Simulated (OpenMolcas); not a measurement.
# Tm²⁺ among point charges: CASSCF and CASPT2 levels and susceptibility

Aim: the splitting of the states of Tm²⁺ in the field of 6 point charges, its lowest levels with spin-orbit coupling and its magnetic susceptibility.

Method: state-averaged CASSCF and CASPT2, spin-orbit coupling by RASSI with atomic mean-field integrals. Code: OpenMolcas 26.06.

### Step 1. Starting point

```
Species                           : Tm²⁺ (thulium, Z = 69, 67 electrons)
Basis                             : ANO-RCC-VDZP [7s6p4d2f1g], 68 functions
Scalar Hamiltonian                : DKH2, point nucleus
Inactive shells                   : 1s 2s 2p 3s 3p 3d 4s 4p 4d 5s 5p
Active space                      : 13 electrons in 7 orbitals (4f)
Some configurations of this space : 4f13
Orbitals                          : optimised for the highest spin of each parity, averaged over all roots
```

The outer shells:

4f13
```
4f [↑↓][↑↓][↑↓][↑↓][↑↓][↑↓][↑ ]
```

The ion sits among 6 point charges of -2 e arranged as an octahedron (Oh), 2.37 Å from the ion.

Each step is its own input file, run in one work folder so that later steps find the files of earlier ones. Labels, J, g values, rates, χT and fits are worked out afterwards by a script from the matrices that RASSI stores. The input lists half of the charges; inversion (Group=XYZ) makes the rest.

### Step 2. One- and two-electron integrals

a.inp reads:

```
&GATEWAY
Coord
1

Tm 0.0 0.0 0.0
Basis=ANO-RCC-VDZP
Group=XYZ
NoMove
AngMom=0.0 0.0 0.0
AMFI
XField
3 Angstrom 0
2.370000 0.000000 0.000000 -2.000000
0.000000 2.370000 0.000000 -2.000000
0.000000 0.000000 2.370000 -2.000000
&SEWARD
```

Run with:

```bash
> OMP_NUM_THREADS=1 MOLCAS_MEM=2252 MOLCAS_PROJECT=a pymolcas a.inp > a.log
```

What it wrote:

```text
Basis set label: TM.ANO-RCC...7S6P4D2F1G.

      Electronic valence basis set:
      ------------------
      Associated Effective Charge  69.000000 au
      Associated Actual Charge     69.000000 au
      Nuclear Model: Point charge

      Shell  nPrim  nBasis  Cartesian Spherical Contaminant
         s      25       7        X
         p      22       6        X
         d      15       4                 X
         f      11       2                 X
         g       4       1                 X
                  Relativistic Douglas-Kroll-Hess integrals:
                    - DKH order of Hamiltonian: 2
                    - DKH order of Properties : 0
                  Atomic mean-field integrals
```

### Step 3. CASSCF: doublets of odd parity, 7 roots

a.inp reads:

```
&RASSCF
FileOrb=start.orb
Symmetry=2
Spin=2
nActEl=13 0 0
Inactive=15 12
Ras2=0 7
CIRoot=7 7 1
SDav=7
CIMx=300
Iter=120 100
PrWF=0.3
OrbListing=Nothing
MaxOrb=0
>>> COPY $Project.JobIph JOB001
```

start.orb holds the contracted functions of the basis, ordered by shell, or the orbitals of the step before.

What it wrote:

```text
Wave function specifications:
      -----------------------------

      Number of closed shell electrons          54
      Number of electrons in active shells      13
      Max number of holes in RAS1 space          0
      Max nr of electrons in RAS3 space          0
      Number of inactive orbitals               27
      Number of active orbitals                  7
      Number of secondary orbitals              34
      Spin quantum number                      0.5
      State symmetry                             2
Orbital specifications:
      -----------------------

      Symmetry species                           1   2
                                                ag  au
      Frozen orbitals                            0   0
      Inactive orbitals                         15  12
      Active orbitals                            0   7
      RAS1 orbitals                              0   0
      RAS2 orbitals                              0   7
      RAS3 orbitals                              0   0
      Secondary orbitals                        21  13
      Deleted orbitals                           0   0
      Number of basis functions                 36  32
      Number of CSFs                             7
      Number of root(s) required                 7
      Iter CI   SX   CI       RASSCF       Energy    max ROT     max BLB   max BLB  Level Ln srch  Step   QN
          iter iter root      energy       change     param      element    value   shift minimum  type update
 Nr of preliminary CI iterations:   1
      Total energies have been shifted. Add               -13000.00 au
        1   1   12    0  -559.44719438    0.00E+00   2.80E-02   14  27 2 -1.29E-01*  0.00   0.00    SX    NO
        2   1   10    0  -559.44189614    5.30E-03*  2.71E-02   16  29 2  1.71E-01*  0.00   0.00    SX    NO
        3   1   12    0  -559.42572990    1.62E-02* -3.81E-02   14  27 2 -2.35E-01*  0.01   0.00    SX    NO
        4   1    9    0  -559.38932731    3.64E-02*  5.24E-02   18  31 2  3.45E-01*  0.00   0.00    SX    NO
        5   1   11    0  -559.33867479    5.07E-02*  3.63E-02   14  27 2 -4.39E-01*  0.15   0.43    SX   YES
        6   1   10    0  -559.45391683   -1.15E-01*  7.03E-03   18  31 2  9.76E-02*  0.00   0.82    QN   YES
        7   1    8    0  -559.45964672   -5.73E-03*  8.23E-04   14  27 2 -9.70E-03*  0.00   0.91    QN   YES
        8   1    7    0  -559.45971386   -6.71E-05* -2.95E-04   13  21 1  2.47E-04*  0.00   0.99    QN   YES
        9   1    7    0  -559.45971422   -3.60E-07* -1.63E-04   16  22 2 -9.37E-05   0.00   1.55    LS   YES
       10   1    7    0  -559.45971427   -5.23E-08* -8.15E-05   10  23 1  1.44E-04*  0.00   1.00    QN   YES
       11   1    7    0  -559.45971430   -2.90E-08*  3.29E-05   13  26 1  3.35E-05   0.00   1.37    QN   YES
       12   1    5    0  -559.45971430   -2.88E-09  -8.07E-06   16  25 2  4.26E-06   0.00   1.02    QN   YES
      Convergence after 12 iterations
       13   1    5    0  -559.45971430   -4.18E-11  -8.07E-06   14  22 1  1.13E-06   0.00   1.02    QN   YES
      Natural orbitals and occupation numbers for root  1
      sym 2:   2.000000   2.000000   2.000000   2.000000   2.000000   2.000000   1.000000
      Natural orbitals and occupation numbers for root  2
      sym 2:   2.000000   2.000000   2.000000   1.000000   2.000000   2.000000   2.000000
      Natural orbitals and occupation numbers for root  3
      sym 2:   1.000000   2.000000   2.000000   2.000000   2.000000   2.000000   2.000000
::    RASSCF root number  1 Total energy: -13559.46072541
::    RASSCF root number  2 Total energy: -13559.46072541
::    RASSCF root number  3 Total energy: -13559.46072541
::    RASSCF root number  4 Total energy: -13559.45931101
::    RASSCF root number  5 Total energy: -13559.45931101
::    RASSCF root number  6 Total energy: -13559.45931101
::    RASSCF root number  7 Total energy: -13559.45789084
```

### Step 4. RASSI: spin-orbit coupling between the states

a.inp reads:

```
&RASSI
NrOfJobIphs=1 7
1 2 3 4 5 6 7
IphNames
JOB001
EJob
SpinOrbit
DIPRint=1.0
SOCoupling=1000.0
Subsets=2
Property=9
'ANGMOM' 1 'ANGMOM' 2 'ANGMOM' 3 'MLTPL  1' 1 'MLTPL  1' 2 'MLTPL  1' 3
'AMFI' 1 'AMFI' 2 'AMFI' 3
SOProperty=3
'ANGMOM' 1 'ANGMOM' 2 'ANGMOM' 3
```

What it wrote:

```text
SPIN-FREE ENERGIES:
  (Shifted by EMIN (a.u.) =     -13559.4607254070)

 SF State       Relative EMIN(au)   Rel lowest level(eV)    D:o, cm**(-1)      L_eff

     1             0.0000000000        0.0000000000              0.0000         3.0
     2             0.0000000000        0.0000000000              0.0000         3.0
     3             0.0000000000        0.0000000000              0.0000         3.0
     4             0.0014143932        0.0384876005            310.4234         3.0
     5             0.0014143932        0.0384876005            310.4234         3.0
     6             0.0014143932        0.0384876005            310.4234         3.0
     7             0.0028345667        0.0771324886            622.1155         3.0
     Dipole printing threshold changed to   1.00000000E+00
Eigenvalues of complex Hamiltonian:
   -----------------------------------
  (Shifted by EMIN (a.u.) =     -13559.4607254070)

 SO State       Relative EMIN(au)   Rel lowest level(eV)    D:o, cm**(-1)     J-value

     1            -0.0172385690        0.0000000000              0.0000         2.8
     2            -0.0172385690        0.0000000000              0.0000         2.8
     3            -0.0163667906        0.0237223001            191.3333         2.5
     4            -0.0163667906        0.0237223001            191.3333         2.5
     5            -0.0163667906        0.0237222984            191.3332         3.1
     6            -0.0163667906        0.0237222984            191.3332         3.1
     7            -0.0150121226        0.0605846943            488.6485         2.8
     8            -0.0150121226        0.0605846943            488.6485         2.8
     9             0.0235240599        1.1092076399           8946.3630         1.4
    10             0.0235240598        1.1092076381           8946.3629         2.4
    11             0.0235240599        1.1092076399           8946.3630         1.4
    12             0.0235240598        1.1092076381           8946.3629         2.4
    13             0.0250138994        1.1497482392           9273.3449         2.0
    14             0.0250138994        1.1497482392           9273.3449         2.0
Weights of the five most important spin-orbit-free states for each spin-orbit state.

 SO State  Total energy (au)           Spin-free states, spin, and weights
 -------------------------------------------------------------------------------------------------------
    1        -0.017239       1 0.5  0.3333    2 0.5  0.3333    3 0.5  0.3333    6 0.5  0.0000    5 0.5  0.0000
    2        -0.017239       1 0.5  0.3333    2 0.5  0.3333    3 0.5  0.3333    6 0.5  0.0000    5 0.5  0.0000
    3        -0.016367       5 0.5  0.3282    6 0.5  0.2889    1 0.5  0.2458    2 0.5  0.0845    3 0.5  0.0433
    4        -0.016367       5 0.5  0.3282    6 0.5  0.2888    1 0.5  0.2458    2 0.5  0.0846    3 0.5  0.0433
    5        -0.016367       4 0.5  0.4083    3 0.5  0.2058    2 0.5  0.1645    6 0.5  0.1288    5 0.5  0.0893
    6        -0.016367       4 0.5  0.4083    3 0.5  0.2058    2 0.5  0.1645    6 0.5  0.1287    5 0.5  0.0894
    7        -0.015012       7 0.5  0.5541    4 0.5  0.1486    6 0.5  0.1486    5 0.5  0.1486    2 0.5  0.0000
    8        -0.015012       7 0.5  0.5541    4 0.5  0.1486    6 0.5  0.1486    5 0.5  0.1486    2 0.5  0.0000
    9         0.023524       3 0.5  0.3452    2 0.5  0.2756    4 0.5  0.2435    6 0.5  0.0767    5 0.5  0.0535
   10         0.023524       1 0.5  0.4120    5 0.5  0.1959    6 0.5  0.1722    2 0.5  0.1420    3 0.5  0.0724
   11         0.023524       3 0.5  0.3452    2 0.5  0.2755    4 0.5  0.2435    6 0.5  0.0769    5 0.5  0.0532
   12         0.023524       1 0.5  0.4120    5 0.5  0.1956    6 0.5  0.1724    2 0.5  0.1420    3 0.5  0.0724
```

These steps: 2.3 s of run time, 1 thread of Arm Neoverse V1, shared host.

States without spin-orbit coupling:

```
state  degeneracy  E (cm-1)  free-ion L (%)
  2T1           3         0         F (100)
  2T2           3       310         F (100)
  2A2           1       622         F (100)
```

With spin-orbit coupling:

```json
{"E (cm-1)": "0.0", "Degeneracy": "2", "Label": "Γ6", "2S+1": "2", "J": "3.49", "abs mJ (%)": "1/2 (58)", "g": "2.66 2.66 2.66"}
{"E (cm-1)": "191.3", "Degeneracy": "4", "Label": "Γ8", "2S+1": "2", "J": "3.50", "abs mJ (%)": "3/2 (37)", "g": ""}
{"E (cm-1)": "488.6", "Degeneracy": "2", "Label": "Γ7", "2S+1": "2", "J": "3.50", "abs mJ (%)": "5/2 (75)", "g": "3.41 3.41 3.41"}
{"E (cm-1)": "8946", "Degeneracy": "4", "Label": "Γ8", "2S+1": "2", "J": "2.50", "abs mJ (%)": "1/2 (50)", "g": ""}
{"E (cm-1)": "9273", "Degeneracy": "2", "Label": "Γ7", "2S+1": "2", "J": "2.50", "abs mJ (%)": "3/2 (83)", "g": "1.40 1.40 1.40"}
```

Principal g values are given for doublets only; a zero marks a field direction without first-order Zeeman splitting.

Powder χT (cm³ K/mol): 0.69 at 2 K, 0.73 at 5 K, 0.80 at 10 K, 0.94 at 20 K, 1.35 at 50 K, 1.88 at 100 K, 2.15 at 150 K, 2.30 at 200 K, 2.38 at 250 K, 2.43 at 300 K.

Stevens parameters of the J = 7/2 multiplet, 489 cm⁻¹ wide (cm⁻¹): B40 = -2.535e-01, B44 = -1.267e+00, B60 = 1.955e-04, B64 = -4.083e-03.

Orbitals of the lowest block (energies include the constant potential of the surroundings):

```
shell     space  energy (hartree)  mean occupation  ⟨r²⟩ (bohr²)
   1s  inactive        -2187.9103            2.000      0.000516
   2s  inactive         -372.3168            2.000       0.00843
   2p  inactive         -329.3478            6.000       0.00688
   3s  inactive          -84.0445            2.000        0.0555
   3p  inactive          -70.6946            6.000        0.0558
   3d  inactive          -53.7081           10.000        0.0468
   4s  inactive          -15.8136            2.000         0.281
   4p  inactive          -11.3160            6.000         0.318
   4d  inactive           -5.1318           10.000         0.383
   4f      RAS2                             13.000         0.804
   5s  inactive           -0.2112            2.000          1.79
   5p  inactive            0.9300            6.000          2.49
```

### Step 5. CASPT2: IPEA 0.25, imaginary shift 0.1 (closed shells correlated: 5s 5p)

a.inp reads:

```
>>> COPY JOB001 $Project.JobIph
&CASPT2
Multistate=7 1 2 3 4 5 6 7
NoMult
Frozen=14 9
IPEA=0.25
Imaginary=0.1
MaxIter=60
WThr=0.0 0.3 0.05
PrWF=0.5
NoMix
```

Run with:

```bash
> OMP_NUM_THREADS=1 MOLCAS_MEM=2252 MOLCAS_PROJECT=a pymolcas a.inp > a.log
```

What it wrote:

```text
Orbital specifications:
      -----------------------

      Symmetry species                           1   2
                                                ag  au
      Frozen orbitals                           14   9
      Inactive orbitals                          1   3
      Active orbitals                            0   7
      Secondary orbitals                        21  13
      Deleted orbitals                           0   0
      Number of basis functions                 36  32
Type of calculation                        SS-CASPT2
      Fock operator                              state-specific
      IPEA shift                                 0.25
      Real shift                                 0.00
      Imaginary shift                            0.10
      The input orbitals will be transformed to quasi-canonical
Reference energy:      -13559.4607254070
      E2 (Non-variational):      -1.0212897478
      Shift correction:          -0.0003240172
      E2 (Variational):          -1.0216137650
      Total energy:          -13560.4823391721
      Residual norm:              0.0000003051
      Reference weight:           0.86104
      Contributions to the CASPT2 correlation energy
      Active & Virtual Only:         -0.5652520895
      One Inactive Excited:          -0.3108697230
      Two Inactive Excited:          -0.1451679352
Reference energy:      -13559.4607254069
      E2 (Non-variational):      -1.0212723333
      Shift correction:          -0.0003244512
      E2 (Variational):          -1.0215967845
      Total energy:          -13560.4823221915
      Residual norm:              0.0000002709
      Reference weight:           0.86106
      Contributions to the CASPT2 correlation energy
      Active & Virtual Only:         -0.5652455105
      One Inactive Excited:          -0.3108575076
      Two Inactive Excited:          -0.1451693152
::    CASPT2 Root  1     Total energy: -13560.48233917
::    CASPT2 Root  2     Total energy: -13560.48232219
::    CASPT2 Root  3     Total energy: -13560.48232308
::    CASPT2 Root  4     Total energy: -13560.48109538
::    CASPT2 Root  5     Total energy: -13560.48129222
::    CASPT2 Root  6     Total energy: -13560.48129341
::    CASPT2 Root  7     Total energy: -13560.47913913
```

Time for this run: 1.7 s (1 thread of Arm Neoverse V1, shared host).

SS-CASPT2: lowest energy less the reference's lowest, -1.0216 hartree; reference weights 0.861.

States without spin-orbit coupling:

```
state  degeneracy  E (cm-1)  free-ion L (%)
  2T1           3         0         F (100)
  2T2           3       242         F (100)
  2A2           1       700         F (100)
```

With spin-orbit coupling:

```tsv
E (cm-1)	Degeneracy	Label	2S+1	J	abs mJ (%)	g
0	2	Γ6	2	3.49	1/2 (58)	2.66 2.66 2.66
150	4	Γ8	2	3.50	3/2 (38)	
500	2	Γ7	2	3.50	5/2 (75)	3.39 3.39 3.39
8920	4	Γ8	2	2.50	1/2 (50)	
9270	2	Γ7	2	2.50	3/2 (83)	1.39 1.39 1.39
```

Powder χT (cm³ K/mol): 0.70 at 2 K, 0.75 at 5 K, 0.84 at 10 K, 1.02 at 20 K, 1.53 at 50 K, 2.04 at 100 K, 2.24 at 150 K, 2.34 at 200 K, 2.40 at 250 K, 2.44 at 300 K.

### Step 6. The methods side by side

A. CASSCF
B. SS-CASPT2, IPEA 0.25, imaginary shift 0.1 (closed shells correlated: 5s 5p)

```
method  ground state  first state of that spin (cm-1)  first gap with spin-orbit (cm-1)  χT at 300 K
     A           2T1                        2T2 310.4                             191.3         2.43
     B           2T1                        2T2 241.7                             148.1         2.44
```

### Step 7. Outcome

```
                                            quantity                                                                        value
                                              method  SS-CASPT2, IPEA 0.25, imaginary shift 0.1 (closed shells correlated: 5s 5p)
                              spin-free ground state                                              2T1, 3-fold in its orbital part
first state of the same spin within the active space                                                              2T2 at 242 cm⁻¹
                                        lowest level                                              2-fold Γ6, g = 2.66, 2.66, 2.66
                                          next level                                                                   148.1 cm⁻¹
                                         χT at 300 K                                                               2.44 cm³ K/mol
                           effective moment at 300 K                                                                      4.42 μB
```

Cost by method:

```
                                              method  time of its own steps  time with the reference
                                           A. CASSCF                  2.3 s                    2.3 s
B. SS-CASPT2, IPEA 0.25, imaginary shift 0.1, +5s 5p                  1.7 s                      4 s
```

Times are of one thread on a shared host.

In words: The spin-free ground state (2T1) comes to 100 % from free-ion F terms and keeps the highest spin of the shell. CASPT2 does not keep the components of a term degenerate, and the means are used. This is an electrostatic model: the charges have no orbitals.
